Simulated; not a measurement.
# ReRu: structure types compared, part 2 of 3

Aim: relax 2 candidate structures of ReRu by the same steps and rank them by energy.

DFT PBE, scalar-relativistic, plane waves, PAW. The steps go on from the part before.

**4. Full relaxation (candidate A)**

The input, input.yaml:

```yaml
crystal:
  lattice:
    - [1.3635642537, 0.7872541889, 4.4788260401]
    - [-1.3635642537, 0.7872541889, 4.4788260401]
    - [0.0, -1.5745083779, 4.4788260401]
  atoms:
    - { symbol: Re, position: [0.0, 0.0, 0.0] }
    - { symbol: Ru, position: [0.5, 0.5, 0.5] }
basis:
  ecutwfc: 420
kpoints:
  mp_grid: { grid: [24, 24, 24] }
hamiltonian:
  xc: pbe
scf:
  occupations: { method: gaussian, width: 0.1 }
output:
  forces: true
  stress: true
  eigenvalues: true
relax:
  adjacent_minimum: "off"
  f_tol: 0.01
  max_steps: 80
  cell: { stress_tol: 0.05 }
```

Started as:

```sh
dft run input.yaml --threads 1 --pin off --max-ram 2560MiB --backend cpu --events-out ev --progress --plain --runs-dir out
```

What it wrote:

```text
Warning: RAYON_NUM_THREADS=1 ignored (pool sized by the plan → 1); use --threads N
basis.fft_grid_basis auto: the FFT boxes are laid along the combinations [[1, 0, -1], [0, 1, -1], [0, 0, 1]] of the cell's own vectors, 2.727, 2.727 and 4.748 Å long. The dense box has 20×20×32 points. Along the cell's own vectors, as sized, it would have 32×32×32, 2.56 times as many. Of the 12 symmetry operations that the crystal satisfies within crystal.symmetry.tolerance (time reversal apart; of a slab, those that keep its plane) the dense box along the cell's own vectors carries 12, and the one as laid loses 8 of those. basis.fft_grid_basis: typed keeps the cell's own vectors: state it where this run's energies or levels are differenced outside the engine with another run's, or held beside a run that keeps those vectors.
Engine: dft, aarch64-unknown-linux-gnu
Pseudopotentials: kind: paw
Pseudopotential: Re, paw, valence charge 15, recommended cutoff 420 eV (normal), Re.paw
Pseudopotential: Ru, paw, valence charge 16, recommended cutoff 420 eV (normal), Ru.paw
Functional definition: PBE
  parameter kappa = 0.804
  parameter beta = 0.06672455060314922
  exchange = pbe_x(kappa = kappa, mu = beta*pi^2/3)
  correlation = pbe_c(beta = beta)
Crystal: 2 atoms, lattice volume = 28.847 Å³
Basis set: ecut = 420 eV, 555 PW (Γ), FFT grids on a1−a3, a2−a3, a3, exchange–correlation on 40×40×64 points (8 copies of the dense FFT grid, shifted against one another)
Bands: 20, of which v1, the nominal top of the filled ones, is band 16 counted from 1 (15 counted from 0)
Symmetry: 12 space group operations
Space group: R-3m (ITA 166), of the structure as read, at distance tolerance 3.1e-5 Å
k-points: 1313 of 13824
Non-local potential: Re, projectors of the file, l = 0: 3, l = 1: 2, l = 2: 2, l = 3: 1
Non-local potential: Ru, projectors of the file, l = 0: 3, l = 1: 2, l = 2: 2, l = 3: 1
PAW form: soft (Blöchl's): semilocal exchange-correlation on the pseudo side does not see the compensation charge
PAW one-centre angular grid: Re, 590 points (default); XC on 64 Gauss nodes
PAW one-centre angular grid: Ru, 590 points (default); XC on 64 Gauss nodes
Initial density: superposition of atomic densities (neutral atoms: chi_scale 0, normalization atom), corrected by the library's trained network
Initial wavefunctions: pseudopotential atomic-orbital guess
Functional: x = pbe(κ = 0.804, μ = 0.2195149727645171), c = pbe(β = 0.06672455060314922)
SCF iter   1: F=—  HF=-16746.673897 eV  |F-HF|=—  |Δ(HF+E_count)|=         —  Δρ=1.10e-2  dr2=3.99e-2  ethr=1.77e-3  ⟨swp⟩=4.9  Hψ=106541  notcnv=0
preconditioner: auto → none  [metal: Δε(μ)=0.001 eV  Ē_g=6.198 eV  σ=0.100 eV  W_gap=0.00  n_scr=8 (ndim 8)  ℏωp=26.8 eV  f_vac=0.000  D(μ)=2.07/eV (n_scr^D=28)  sad-step TF]
SCF iter   2: F=—  HF=-16746.674162 eV  |F-HF|=—  |Δ(HF+E_count)|=   2.65e-4  Δρ=7.18e-3  dr2=2.48e-2  ethr=1.29e-4  ⟨swp⟩=1.2  Hψ=36968  notcnv=0
SCF iter   3: F=—  HF=-16746.672535 eV  |F-HF|=—  |Δ(HF+E_count)|=   1.63e-3  Δρ=1.14e-3  dr2=2.83e-4  ethr=8.00e-5  ⟨swp⟩=1.0  Hψ=25804  notcnv=0
SCF iter   4: F=—  HF=-16746.672534 eV  |F-HF|=—  |Δ(HF+E_count)|=   1.89e-6  Δρ=2.90e-4  dr2=1.70e-5  ethr=9.13e-7  ⟨swp⟩=2.1  Hψ=42736  notcnv=0
SCF iter   5: F=—  HF=-16746.672551 eV  |F-HF|=—  |Δ(HF+E_count)|=   1.78e-5  Δρ=6.41e-5  dr2=1.27e-6  ethr=5.48e-8  ⟨swp⟩=2.0  Hψ=42580  notcnv=0
SCF iter   6: F=-16746.672551 eV  HF=-16746.672551 eV  |F-HF|=2.51e-9  |Δ(HF+E_count)|=   1.02e-7  Δρ=7.80e-6  dr2=6.41e-9  ethr=3.23e-10  ⟨swp⟩=5.8  Hψ=115482  notcnv=0
SCF 1 converged in 6 iterations: F = -16746.672551 eV  dr2 = 6.41e-9
relax step   1: F+E_penalty+E_count = -16746.67255132 eV  Δ(F+E_penalty+E_count) = +0.000e0 eV  max|allowed force component| = 7.152e-29 eV/Å  Δτ_max = 0.0000 Å  P = -0.305 GPa  Ω = 28.847 Å³  (6 SCF iters, dr2 threshold 1.00e-7 eV, accepted)
Crystal: 2 atoms, lattice volume = 28.766 Å³
Initial density: handed on by an earlier stage of this run
Initial wavefunctions: those handed on with the density
iter 1 solved again at ethr=3.24e-6 eV; its pass at ethr=3.10e-3 eV (dr2=1.00e-3 eV) is discarded
SCF iter   1: F=—  HF=-16746.672343 eV  |F-HF|=—  |Δ(HF+E_count)|=         —  Δρ=1.62e-3  dr2=9.77e-4  ethr=3.24e-6  ⟨swp⟩=2.0  Hψ=141590  notcnv=0
preconditioner: auto → none  [metal: Δε(μ)=0.002 eV  Ē_g=6.211 eV  σ=0.100 eV  W_gap=0.01  n_scr=8 (ndim 8)  ℏωp=26.8 eV  f_vac=0.000  D(μ)=2.09/eV (n_scr^D=28)]
SCF iter   2: F=—  HF=-16746.672193 eV  |F-HF|=—  |Δ(HF+E_count)|=   1.50e-4  Δρ=5.24e-4  dr2=1.17e-4  ethr=3.15e-6  ⟨swp⟩=1.0  Hψ=26260  notcnv=0
SCF iter   3: F=—  HF=-16746.672196 eV  |F-HF|=—  |Δ(HF+E_count)|=   2.49e-6  Δρ=1.44e-4  dr2=7.53e-6  ethr=3.78e-7  ⟨swp⟩=1.0  Hψ=26261  notcnv=0
iter 4 did not close the SCF: its close was put off for the readings that it lacked (scf_convergence_deferred on its scf_iter line)
SCF iter   4: F=-16746.672195 eV  HF=-16746.672195 eV  |F-HF|=5.44e-8  |Δ(HF+E_count)|=   4.82e-7  Δρ=2.85e-5  dr2=1.18e-7  ethr=2.43e-8  ⟨swp⟩=2.2  Hψ=38288  notcnv=0
iter 5 did not close the SCF: its close was put off for the readings that it lacked (scf_convergence_deferred on its scf_iter line)
SCF iter   5: F=-16746.672195 eV  HF=-16746.672195 eV  |F-HF|=7.28e-10  |Δ(HF+E_count)|=   1.85e-8  Δρ=7.44e-6  dr2=3.78e-9  ethr=3.80e-10  ⟨swp⟩=2.1  Hψ=43301  notcnv=0
SCF iter   6: F=-16746.672195 eV  HF=-16746.672195 eV  |F-HF|=7.28e-11  |Δ(HF+E_count)|=   1.10e-9  Δρ=8.47e-7  dr2=1.27e-10  ethr=1.22e-11  ⟨swp⟩=1.6  Hψ=74307  notcnv=0
SCF 2 converged in 6 iterations: F = -16746.672195 eV  dr2 = 1.27e-10
relax step   2: F+E_penalty+E_count = -16746.67219505 eV  Δ(F+E_penalty+E_count) = +3.563e-4 eV  max|allowed force component| = 3.787e-29 eV/Å  Δτ_max = 0.0000 Å  P = +0.606 GPa  Ω = 28.766 Å³  energy of the carried Pulay correction = +6.471e-5 eV  (6 SCF iters, dr2 threshold 2.00e-7 eV, rejected (line search))
Crystal: 2 atoms, lattice volume = 28.823 Å³
iter 1 solved again at ethr=1.14e-6 eV; its pass at ethr=3.10e-3 eV (dr2=3.55e-4 eV) is discarded
SCF iter   1: F=—  HF=-16746.673511 eV  |F-HF|=—  |Δ(HF+E_count)|=         —  Δρ=9.78e-4  dr2=4.11e-4  ethr=1.14e-6  ⟨swp⟩=2.6  Hψ=136078  notcnv=0
preconditioner: auto → none  [metal: Δε(μ)=0.002 eV  Ē_g=6.198 eV  σ=0.100 eV  W_gap=0.01  n_scr=8 (ndim 8)  ℏωp=26.8 eV  f_vac=0.000  D(μ)=2.10/eV (n_scr^D=28)]
SCF iter   2: F=—  HF=-16746.673459 eV  |F-HF|=—  |Δ(HF+E_count)|=   5.24e-5  Δρ=3.14e-4  dr2=5.18e-5  ethr=1.14e-6  ⟨swp⟩=1.0  Hψ=26260  notcnv=0
SCF iter   3: F=—  HF=-16746.673471 eV  |F-HF|=—  |Δ(HF+E_count)|=   1.25e-5  Δρ=1.08e-4  dr2=4.57e-6  ethr=1.67e-7  ⟨swp⟩=1.2  Hψ=26476  notcnv=0
SCF iter   4: F=—  HF=-16746.673471 eV  |F-HF|=—  |Δ(HF+E_count)|=   3.67e-7  Δρ=2.35e-5  dr2=9.59e-8  ethr=1.48e-8  ⟨swp⟩=2.2  Hψ=37819  notcnv=0
SCF iter   5: F=—  HF=-16746.673471 eV  |F-HF|=—  |Δ(HF+E_count)|=   4.91e-8  Δρ=6.08e-6  dr2=2.77e-9  ethr=3.09e-10  ⟨swp⟩=2.1  Hψ=44861  notcnv=0
SCF iter   6: F=—  HF=-16746.673471 eV  |F-HF|=—  |Δ(HF+E_count)|=  6.58e-10  Δρ=1.02e-6  dr2=1.85e-10  ethr=8.93e-12  ⟨swp⟩=2.5  Hψ=43510  notcnv=0
SCF iter   7: F=-16746.673471 eV  HF=-16746.673471 eV  |F-HF|=3.64e-12  |Δ(HF+E_count)|=  3.27e-11  Δρ=1.58e-7  dr2=6.04e-12  ethr=1.00e-12  ⟨swp⟩=5.7  Hψ=116054  notcnv=0
SCF 3 converged in 7 iterations: F = -16746.673471 eV  dr2 = 6.04e-12
relax step   3: F+E_penalty+E_count = -16746.67347079 eV  Δ(F+E_penalty+E_count) = -9.195e-4 eV  max|allowed force component| = 3.366e-29 eV/Å  Δτ_max = 0.0000 Å  P = -0.055 GPa  Ω = 28.823 Å³  energy of the carried Pulay correction = +1.989e-5 eV  (7 SCF iters, accepted)
Crystal: 2 atoms, lattice volume = 28.817 Å³
iter 1 solved again at ethr=7.23e-9 eV; its pass at ethr=3.10e-3 eV (dr2=2.24e-6 eV) is discarded
SCF iter   1: F=—  HF=-16746.673458 eV  |F-HF|=—  |Δ(HF+E_count)|=         —  Δρ=5.38e-5  dr2=2.26e-6  ethr=7.23e-9  ⟨swp⟩=2.0  Hψ=108765  notcnv=0
preconditioner: auto → none  [metal: Δε(μ)=0.002 eV  Ē_g=6.198 eV  σ=0.100 eV  W_gap=0.01  n_scr=8 (ndim 8)  ℏωp=26.8 eV  f_vac=0.000  D(μ)=2.11/eV (n_scr^D=28)]
SCF iter   2: F=—  HF=-16746.673476 eV  |F-HF|=—  |Δ(HF+E_count)|=   1.83e-5  Δρ=2.15e-5  dr2=3.91e-7  ethr=7.23e-9  ⟨swp⟩=1.0  Hψ=26260  notcnv=0
iter 3 did not close the SCF: its close was put off for the readings that it lacked (scf_convergence_deferred on its scf_iter line)
SCF iter   3: F=-16746.673476 eV  HF=-16746.673476 eV  |F-HF|=3.97e-9  |Δ(HF+E_count)|=   3.18e-8  Δρ=3.51e-6  dr2=4.71e-9  ethr=1.26e-9  ⟨swp⟩=1.0  Hψ=26260  notcnv=0
iter 4 did not close the SCF: its close was put off for the readings that it lacked (scf_convergence_deferred on its scf_iter line)
SCF iter   4: F=-16746.673476 eV  HF=-16746.673476 eV  |F-HF|=3.64e-12  |Δ(HF+E_count)|=  3.78e-10  Δρ=8.67e-7  dr2=6.64e-11  ethr=1.52e-11  ⟨swp⟩=2.1  Hψ=35033  notcnv=0
iter 5 did not close the SCF: its close was put off for the readings that it lacked (scf_convergence_deferred on its scf_iter line)
SCF iter   5: F=-16746.673476 eV  HF=-16746.673476 eV  |F-HF|=7.28e-12  |Δ(HF+E_count)|=  1.46e-11  Δρ=1.27e-7  dr2=2.70e-12  ethr=1.00e-12  ⟨swp⟩=1.2  Hψ=26788  notcnv=0
SCF iter   6: F=-16746.673476 eV  HF=-16746.673476 eV  |F-HF|=3.64e-12  |Δ(HF+E_count)|=  7.28e-12  Δρ=2.73e-8  dr2=4.73e-14  ethr=1.00e-12  ⟨swp⟩=1.8  Hψ=59305  notcnv=0
SCF 4 converged in 6 iterations: F = -16746.673476 eV  dr2 = 4.73e-14
relax step   4: F+E_penalty+E_count = -16746.67347588 eV  Δ(F+E_penalty+E_count) = -5.091e-6 eV  max|allowed force component| = 2.735e-29 eV/Å  Δτ_max = 0.0000 Å  P = +0.012 GPa  Ω = 28.817 Å³  energy of the carried Pulay correction = +2.421e-5 eV  (6 SCF iters, dr2 threshold 9.35e-9 eV, accepted)
Initial wavefunctions: pseudopotential atomic-orbital guess (no wavefunctions were taken with the density)
iter 1 solved again at ethr=2.36e-8 eV; its pass at ethr=3.10e-3 eV (dr2=7.31e-6 eV) is discarded
SCF iter   1: F=—  HF=-16746.673433 eV  |F-HF|=—  |Δ(HF+E_count)|=         —  Δρ=1.53e-5  dr2=9.21e-9  ethr=2.36e-8  ⟨swp⟩=3.0  Hψ=184006  notcnv=0
SCF iter   2: F=—  HF=-16746.673451 eV  |F-HF|=—  |Δ(HF+E_count)|=   1.82e-5  Δρ=6.83e-6  dr2=1.60e-9  ethr=2.97e-11  ⟨swp⟩=2.0  Hψ=45688  notcnv=0
SCF iter   3: F=—  HF=-16746.673451 eV  |F-HF|=—  |Δ(HF+E_count)|=   1.46e-9  Δρ=1.15e-6  dr2=4.64e-11  ethr=5.16e-12  ⟨swp⟩=2.4  Hψ=46741  notcnv=0
iter 4 did not close the SCF: its close was put off for the readings that it lacked (scf_convergence_deferred on its scf_iter line)
SCF iter   4: F=-16746.673451 eV  HF=-16746.673451 eV  |F-HF|=3.64e-12  |Δ(HF+E_count)|=  6.91e-11  Δρ=1.68e-7  dr2=3.39e-12  ethr=1.00e-12  ⟨swp⟩=1.0  Hψ=26260  notcnv=0
iter 5 did not close the SCF: its close was put off for the readings that it lacked (scf_convergence_deferred on its scf_iter line)
SCF iter   5: F=-16746.673451 eV  HF=-16746.673451 eV  |F-HF|=3.64e-12  |Δ(HF+E_count)|=  7.28e-12  Δρ=5.38e-8  dr2=3.23e-13  ethr=1.00e-12  ⟨swp⟩=1.0  Hψ=26260  notcnv=0
iter 6 did not close the SCF: its close was put off for the readings that it lacked (scf_convergence_deferred on its scf_iter line)
SCF iter   6: F=-16746.673451 eV  HF=-16746.673451 eV  |F-HF|=0.00e0  |Δ(HF+E_count)|=  3.64e-12  Δρ=1.72e-8  dr2=2.67e-14  ethr=1.00e-12  ⟨swp⟩=1.0  Hψ=26260  notcnv=0
iter 7 did not close the SCF: its close was put off for the readings that it lacked (scf_convergence_deferred on its scf_iter line)
SCF iter   7: F=-16746.673451 eV  HF=-16746.673451 eV  |F-HF|=7.28e-12  |Δ(HF+E_count)|=  7.28e-12  Δρ=4.10e-9  dr2=1.70e-15  ethr=1.00e-12  ⟨swp⟩=1.0  Hψ=26260  notcnv=0
SCF iter   8: F=-16746.673451 eV  HF=-16746.673451 eV  |F-HF|=3.64e-12  |Δ(HF+E_count)|=  3.64e-12  Δρ=4.56e-10  dr2=1.66e-17  ethr=1.00e-12  ⟨swp⟩=2.1  Hψ=78091  notcnv=0
SCF 5 converged in 8 iterations: F = -16746.673451 eV  dr2 = 1.66e-17
relax step   5: F+E_penalty+E_count = -16746.67345114 eV  Δ(F+E_penalty+E_count) = +2.474e-5 eV  max|allowed force component| = 5.469e-29 eV/Å  Δτ_max = 0.0000 Å  P = +0.013 GPa  Ω = 28.817 Å³  stress off target by 1.34e-2 GPa  SCF on the basis re-selected at this cell (its energy is not comparable with the rows above)  (8 SCF iters)
basis re-selected at this cell: Δ(F+E_penalty+E_count) = +2.474e-5 eV, ΔP = +0.000 GPa vs the last step (what re-selecting the basis moved, of the pressure what is left beyond the Pulay correction that the steps carried, after the strain that the cell walked since its last selection, with what the two solves' SCF thresholds leave and, on support functions, any second-order correction that the steps lacked; it is no measure of the basis error at this ecutwfc). This SCF's stress stands 1.34e-2 GPa from its target on what of the cell is left free (relax.cell.stress_tol is 5.00e-2 GPa) and its largest allowed force component is 5.47e-29 eV/Å (relax.f_tol is 1.00e-2 eV/Å): within both
SCF converged after 8 iterations
Free energy (F): -16746.673451 eV
Harris-Foulkes:  -16746.673451 eV  (|F-HF|=3.64e-12)
Internal energy: -16746.662911 eV  (E = F + TS)
E sigma→0 (E₀):  -16746.668181 eV
Entropy (-TS):   -0.010540 eV (-5.270 meV/atom)
Fermi energy:    23.366127 eV
--- Per-component energies (eV) ---
  E_band       = -138.337442
  E_kinetic    = 1053.993283
  E_local      = -2064.942449  (includes V_loc(G=0)·N_el)
  E_nonlocal   = 391.535781
  E_hartree    = 694.499777
  E_xc         = -594.231532
  E_vxc        = -542.920175  (∫ρ·V_xc dr)
  E_paw        = -12119.626576  (= ΣΔE_a)
  E_vpaw       = -365.003182  (= ΣTr[D̂ρ^β])
  E_aug_tail   = -0.000254  (compensation charges beyond the density's cutoff)
  E_ewald      = -4107.890940
  E_smearing   = -0.010540  (= −TS)
  E_closure    = 0.000000  (closes the sum)
  Σ components = -16746.673451   (vs F -16746.673451, Δ=0.00e0)
--- Forces (eV/Å), atoms counted from 1 ---
  atom   1  Re    -0.00000000     0.00000000    -0.00000000
  atom   2  Ru     0.00000000     0.00000000     0.00000000
  max |Σ_I F_I| component: 9.26e-29 eV/Å
--- Stress (GPa, compression-positive) ---
        0.013380       0.000000      -0.000000
        0.000000       0.013380       0.000000
       -0.000000       0.000000       0.011678
  P = ⅓ Tr σ = 0.0128 GPa (0.128 kbar)
--- Band table (eV; the first three rows and the last of 1313) ---
  k-point 0: bands = ["-56.7964", "-49.4515", "-19.7454", "-19.0766", "-19.0766", "-18.4697", "-18.1409", "-18.1409", "14.1937", "17.1920", "20.9085", "20.9085", "21.1085", "21.1894", "21.1894", "23.7874", "23.7874", "23.9079", "26.2696", "26.2696"]
  k-point 1: bands = ["-56.7949", "-49.4499", "-19.7399", "-19.0884", "-19.0793", "-18.4715", "-18.1588", "-18.1451", "14.2678", "17.2534", "20.8517", "20.9560", "21.1142", "21.1530", "21.2302", "23.5700", "23.8023", "23.8289", "26.2342", "26.5655"]
  k-point 2: bands = ["-56.7907", "-49.4453", "-19.7238", "-19.1229", "-19.0872", "-18.4769", "-18.2110", "-18.1574", "14.4862", "17.4330", "20.6841", "20.9473", "21.0939", "21.2458", "21.3497", "23.0636", "23.6577", "23.8520", "26.1315", "27.2409"]
  k-point 1312: bands = ["-56.7960", "-49.4526", "-19.4689", "-19.0715", "-19.0715", "-18.7744", "-18.1472", "-18.1472", "15.5769", "17.3997", "20.4386", "20.7352", "21.2954", "21.2954", "21.8928", "21.8928", "23.2693", "23.2693", "24.8864", "24.8864"]
--- Relaxed structure (4 steps of the walk, 3 accepted, 1 SCFs on fresh bases) ---
  F+E_penalty+E_count = -16746.67345114 eV   max|allowed force component| = 5.469e-29 eV/Å   (the final SCF, on the basis selected at the relaxed cell)
  cell:  # Å, volume = 28.8174 Å³
    - [1.3655946936948713, 0.7884264639920584, 4.46087334619266]
    - [-1.3655946936948713, 0.7884264639920584, 4.46087334619266]
    - [-4.1757031382997066e-19, -1.5768529280339163, 4.460873346183858]
  atoms:
    - { symbol: Re, position: [-6.774256541531108e-38, 1.1616672048345949e-37, -5.542297925594702e-38] }
    - { symbol: Ru, position: [0.5, 0.5, 0.5] }
```

It took 2.7 min on 1 thread of Arm Neoverse V2, shared host; peak memory 0.9 GiB.

The steps of the relaxation:

| step | E - E(step 1) (eV/cell) | largest force component (eV/Å) | pressure (GPa) | volume (Å³) |
| --- | --- | --- | --- | --- |
| 1 | 0.0000 | 0.0000 | -0.31 | 28.85 |
| 2 | 0.0004 | 0.0000 | 0.61 | 28.77 |
| 3 | -0.0009 | 0.0000 | -0.05 | 28.82 |
| 4 | -0.0009 | 0.0000 | 0.01 | 28.82 |
| 5 | -0.0009 | 0.0000 | 0.01 | 28.82 |

Step 1 is the start. Step 5 repeats the geometry before it on a plane-wave basis chosen anew for that cell, so its energy need not be comparable with the rows above. Step 2 was tried and not accepted.

Lengths and angles in the start's conventional setting:

|  | before | after | change |
| --- | --- | --- | --- |
| a (Å) | 2.727 | 2.731 | +0.1 % |
| b (Å) | 2.727 | 2.731 | +0.1 % |
| c (Å) | 13.436 | 13.383 | -0.4 % |
| volume (Å³/atom) | 14.42 | 14.41 | -0.1 % |
| shortest distance (Å) | 2.727 | 2.731 | +0.1 % |
| space group (0.01 Å) | R-3m | R-3m | same |

Forces and stress were held to the start's 12 operations: a distortion of lower symmetry was not tested.

**5. Changing settings: preconditioner ldos**

The input, input.yaml:

```yaml
crystal:
  lattice:
    - [1.3655946937, 0.788426464, 4.4608733462]
    - [-1.3655946937, 0.788426464, 4.4608733462]
    - [0.0, -1.576852928, 4.4608733462]
  atoms:
    - { symbol: Re, position: [0.0, 0.0, 0.0] }
    - { symbol: Ru, position: [0.5, 0.5, 0.5] }
basis:
  ecutwfc: 420
kpoints:
  mp_grid: { grid: [24, 24, 24] }
hamiltonian:
  xc: pbe
scf:
  occupations: { method: gaussian, width: 0.1 }
  mixing: { preconditioner: ldos }
output:
  forces: true
  eigenvalues: true
  stress: true
```

Started as:

```sh
dft run input.yaml --threads 1 --pin off --max-ram 2560MiB --backend cpu --events-out ev --progress --plain --runs-dir out
```

What it wrote (excerpt; [...] marks lines left out):

```text
Warning: RAYON_NUM_THREADS=1 ignored (pool sized by the plan → 1); use --threads N
[...]
Pseudopotentials: kind: paw
Pseudopotential: Re, paw, valence charge 15, recommended cutoff 420 eV (normal), Re.paw
Pseudopotential: Ru, paw, valence charge 16, recommended cutoff 420 eV (normal), Ru.paw
Functional definition: PBE
[...]
Crystal: 2 atoms, lattice volume = 28.817 Å³
[...]
--- Stress (GPa, compression-positive) ---
        0.013400       0.000000      -0.000000
        0.000000       0.013400       0.000000
       -0.000000       0.000000       0.011737
  P = ⅓ Tr σ = 0.0128 GPa (0.128 kbar)
--- Band table (eV; the first three rows and the last of 1313) ---
  k-point 0: bands = ["-56.7963", "-49.4515", "-19.7454", "-19.0766", "-19.0766", "-18.4697", "-18.1409", "-18.1409", "14.1937", "17.1920", "20.9085", "20.9085", "21.1085", "21.1894", "21.1894", "23.7874", "23.7874", "23.9079", "26.2696", "26.2696"]
[...]
```

It took 27 s on 1 thread of Arm Neoverse V2, shared host; peak memory 0.82 GiB.

| run | ending | energy change | pressure (GPa) | gap (eV) | force (eV/Å) | cycles | time |
| --- | --- | --- | --- | --- | --- | --- | --- |
| step 4 | converged | 0 | 0.0 | 0.00 | 0.00 | - | 2.7 min |
| variant | converged | 0.0 meV/atom | 0.0 | 0.00 | 0.00 | 6 | 27 s |

With the changed mixing the energy agrees within 0.5 meV/atom.

**6. Candidate B: litharge type (P4/nmm, No. 129)**

It takes space group P4/nmm (No. 129, tetragonal). The conventional cell has a = 3.558 Å, b = 3.558 Å, c = 4.496 Å, α = 90.00°, β = 90.00°, γ = 90.00°. Re (site symmetry 4mm) has 4 Ru at 2.07 Å as nearest neighbours. Ru (site symmetry -4m2) is surrounded by 4 Re at 2.07 Å.

```
CELL_PARAMETERS angstrom
3.55849 0.00000 0.00000
0.00000 3.55849 0.00000
0.00000 0.00000 4.49647
ATOMIC_POSITIONS crystal
Re 0.00000 0.50000 0.23510
Re 0.50000 0.00000 0.76490
Ru 0.00000 0.00000 0.00000
Ru 0.50000 0.50000 0.00000
```

**7. Probe: one point at the start (candidate B)**

The input, input.yaml:

```yaml
crystal:
  lattice:
    - [3.5584937776, 0.0, 0.0]
    - [0.0, 3.5584937776, 0.0]
    - [0.0, 0.0, 4.4964663222]
  atoms:
    - { symbol: Re, position: [0.0, 0.5, 0.2351] }
    - { symbol: Re, position: [0.5, 0.0, 0.7649] }
    - { symbol: Ru, position: [0.0, 0.0, 0.0] }
    - { symbol: Ru, position: [0.5, 0.5, 0.0] }
basis:
  ecutwfc: 420
kpoints:
  mp_grid: { grid: [6, 6, 4] }
hamiltonian:
  xc: pbe
scf:
  occupations: { method: gaussian, width: 0.1 }
  lower_state_search: "off"
output:
  forces: true
  stress: true
  eigenvalues: true
```

Started as:

```sh
dft run input.yaml --threads 1 --pin off --max-ram 2560MiB --backend cpu --events-out ev --progress --plain --runs-dir out
```

What it wrote (excerpt; [...] marks lines left out):

```text
[...]
SCF converged after 6 iterations
Free energy (F): -33472.702758 eV
[...]
E sigma→0 (E₀):  -33472.700261 eV
Entropy (-TS):   -0.004994 eV (-1.249 meV/atom)
Fermi energy:    24.597972 eV
[...]
--- Forces (eV/Å), atoms counted from 1 ---
  atom   1  Re     0.00000000     0.00000000    24.43156216
  atom   2  Re     0.00000000     0.00000000   -24.43156216
  atom   3  Ru     0.00000000     0.00000000     0.00000000
  atom   4  Ru     0.00000000     0.00000000    -0.00000000
[...]
--- Stress (GPa, compression-positive) ---
      248.167969       0.000000       0.000000
        0.000000     248.167969       0.000000
        0.000000       0.000000     132.222991
  P = ⅓ Tr σ = 209.5196 GPa (2095.196 kbar)
--- Band table (eV; the first three rows and the last of 30) ---
[...]
```

Wall time 2.5 s (1 thread of Arm Neoverse V2, shared host); peak memory 0.34 GiB.

Read-out: pressure 209.5 GPa, largest force 24.43 eV/Å, gap on this mesh none (metal). Stress or forces are large, so a loose relaxation on a coarse mesh comes first.

[end of part 2 of 3]
